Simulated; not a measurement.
# Rb2N: one candidate of a structure search

Where does this trial cell of Rb2N go when cell and atoms are let free?

Computed with an electronic-structure code (DFT PBE, scalar-relativistic, plane waves, PAW, unless a step's input says otherwise).

3 further runs of the same task are left out: 2 that didn't finish, 1 set aside as unsound or not needed.

## (1) The system as given

It takes space group F-43m (No. 216, cubic). The conventional cell has a = 7.653 Å, b = 7.653 Å, c = 7.653 Å, α = 90.00°, β = 90.00°, γ = 90.00°. Around Rb (site symmetry -43m) lie 4 Rb at 3.31 Å. Rb (site symmetry -43m) has 4 N at 3.31 Å and 4 Rb at 3.31 Å as nearest neighbours. N (site symmetry -43m) has 4 Rb at 3.31 Å as nearest neighbours.

As a file:

```xyz
3
Lattice="0.0000 3.8263 3.8263 3.8263 0.0000 3.8263 3.8263 3.8263 0.0000" Properties=species:S:1:pos:R:3 pbc="T T T"
Rb    3.8263    3.8263    3.8263
Rb    5.7394    5.7394    5.7394
N     0.0000    0.0000    0.0000
```

Recipe of the guess: random cell by space group and Wyckoff sites (F-43m, No. 216). Lengths come from tabulated atomic sizes and are only a guess.

## (2) Probe: one point on a coarse mesh

input.yaml reads:

```yaml
crystal:
  lattice:
    - [0.0, 3.8262802, 3.8262802]
    - [3.8262802, 0.0, 3.8262802]
    - [3.8262802, 3.8262802, 0.0]
  atoms:
    - { symbol: Rb, position: [0.5, 0.5, 0.5] }
    - { symbol: Rb, position: [0.75, 0.75, 0.75] }
    - { symbol: "N", position: [0.0, 0.0, 0.0] }
basis:
  ecutwfc: 420
kpoints:
  mp_grid: { grid: [4, 4, 4] }
hamiltonian:
  xc: pbe
scf:
  occupations: { method: gaussian, width: 0.1 }
  lower_state_search: "off"
output:
  forces: true
  stress: true
  eigenvalues: true
```

Run with:

```console
$ dft run input.yaml --threads 1 --pin off --max-ram 2048MiB --backend cpu --events-out ev --progress --plain --runs-dir out
```

The log of the run, shortened:

```text
Warning: RAYON_NUM_THREADS=1 ignored (pool sized by the plan → 1); use --threads N
[...]
Pseudopotentials: kind: paw
Pseudopotential: Rb, paw, valence charge 9, recommended cutoff 420 eV (normal), Rb.paw
Pseudopotential: N, paw, valence charge 5, recommended cutoff 420 eV (normal), N.paw
Functional definition: PBE
[...]
Crystal: 3 atoms, lattice volume = 112.037 Å³
Basis set: ecut = 420 eV, 2133 PW (Γ), exchange–correlation on 80×80×80 points (8 copies of the dense FFT grid, shifted against one another)
Bands: 16, of which v1, the nominal top of the filled ones, is band 12 counted from 1 (11 counted from 0)
Symmetry: 24 space group operations
Space group: F-43m (ITA 216), of the structure as read, at distance tolerance 4.8e-5 Å
[...]
SCF converged after 7 iterations
Free energy (F): -6915.043389 eV
[...]
E sigma→0 (E₀):  -6915.011827 eV
Entropy (-TS):   -0.063123 eV (-21.041 meV/atom)
Fermi energy:    3.599452 eV
[...]
--- Forces (eV/Å), atoms counted from 1 ---
  atom   1  Rb     0.00000000    -0.00000000    -0.00000000
  atom   2  Rb     0.00000000    -0.00000000     0.00000000
  atom   3  N     -0.00000000     0.00000000     0.00000000
[...]
--- Stress (GPa, compression-positive) ---
       -1.914616      -0.000000      -0.000000
       -0.000000      -1.914616      -0.000000
       -0.000000      -0.000000      -1.914616
  P = ⅓ Tr σ = -1.9146 GPa (-19.146 kbar)
--- Band table (eV; the first three rows and the last of 8) ---
  k-point 0: bands = ["-24.8825", "-24.1709", "-9.1038", "-9.1038", "-9.1038", "-8.1630", "-8.1630", "-8.1630", "-7.2172", "3.6111", "3.6111", "3.6111", "4.2364", "7.3168", "7.3168", "8.3354"]
[...]
```

Run time: 1.4 s. Hardware: 1 thread of Intel Xeon Platinum 8375C at 2.90GHz (Ice Lake), shared host; peak memory 0.38 GiB.

From the probe: pressure -1.9 GPa, largest force 0.00 eV/Å, gap on this mesh none (metal). A guess like this is first relaxed loosely on the coarse mesh.

## (3) Spin check on a coarse mesh

input.yaml: that of step 2 with these lines changed.

```diff
@@ -8,3 +8,3 @@
     - { symbol: Rb, position: [0.75, 0.75, 0.75] }
-    - { symbol: "N", position: [0.0, 0.0, 0.0] }
+    - { symbol: "N", position: [0.0, 0.0, 0.0], spin: 1.0 }
 basis:
@@ -22 +22,4 @@
   eigenvalues: true
+  populations: true
+magnetization:
+  spin_polarized: true
```

Run with:

```console
$ dft run input.yaml --threads 1 --pin off --max-ram 2048MiB --backend cpu --events-out ev --progress --plain --runs-dir out
```

The log of the run, shortened:

```text
[...]
SCF converged after 17 iterations
Magnetization: 1.0003 μB (12.0001 up, 10.9999 down)
Absolute magnetization: 1.3115 μB (∫|ρ↑−ρ↓|, with the PAW one-centre terms)
Spin contamination: 0.0679 ħ² per cell (⟨S²⟩ above its minimum at these occupations)
Per-site moments (μB) at R_I (Å): [(-0.020701935084117874, 1.3668830402689287), (-0.008185094674292279, 1.3668830402689285), (1.1081182987361602, 1.3668830402689285)]
[...]
  P = ⅓ Tr σ = -1.6797 GPa (-16.797 kbar)
--- Band table (eV; the first three rows and the last of 16) ---
  k-point 0 ↑: bands = ["-24.8603", "-24.1784", "-9.0830", "-9.0830", "-9.0830", "-8.1633", "-8.1633", "-8.1633", "-7.9484", "3.0143", "3.0143", "3.0143", "4.2577", "7.3377", "7.3377", "8.3646"]
[...]
--- Löwdin populations: 3 sites ---
  site symbol       q [e]    m [muB]
     0     Rb      8.3482    -0.1035
     1     Rb      8.2859    -0.0639
     2      N      6.0689     1.2199
  spilling = 0.012913 (of n_electrons = 23.000000)
```

Wall time 5.4 s (1 thread of Intel Xeon Platinum 8375C at 2.90GHz (Ice Lake), shared host); peak memory 0.4 GiB.

By site:

| atom | moment in the atom's sphere (μB) | Löwdin electrons |
| --- | --- | --- |
| Rb1 | -0.02 | 8.35 |
| Rb2 | -0.01 | 8.29 |
| N3 | 1.11 | 6.07 |

The Löwdin counts miss 0.30 of the 23 electrons, which the atomic orbitals do not span, so they are no charges.

The same cell is solved with trial moments on N. The largest site moment that stays is 1.11 μB and the cell's total 1.00 μB. The workflow keeps spin only above 0.25 μB on a site, so spin is kept from here on.

(Continued in part 2 of 3.)
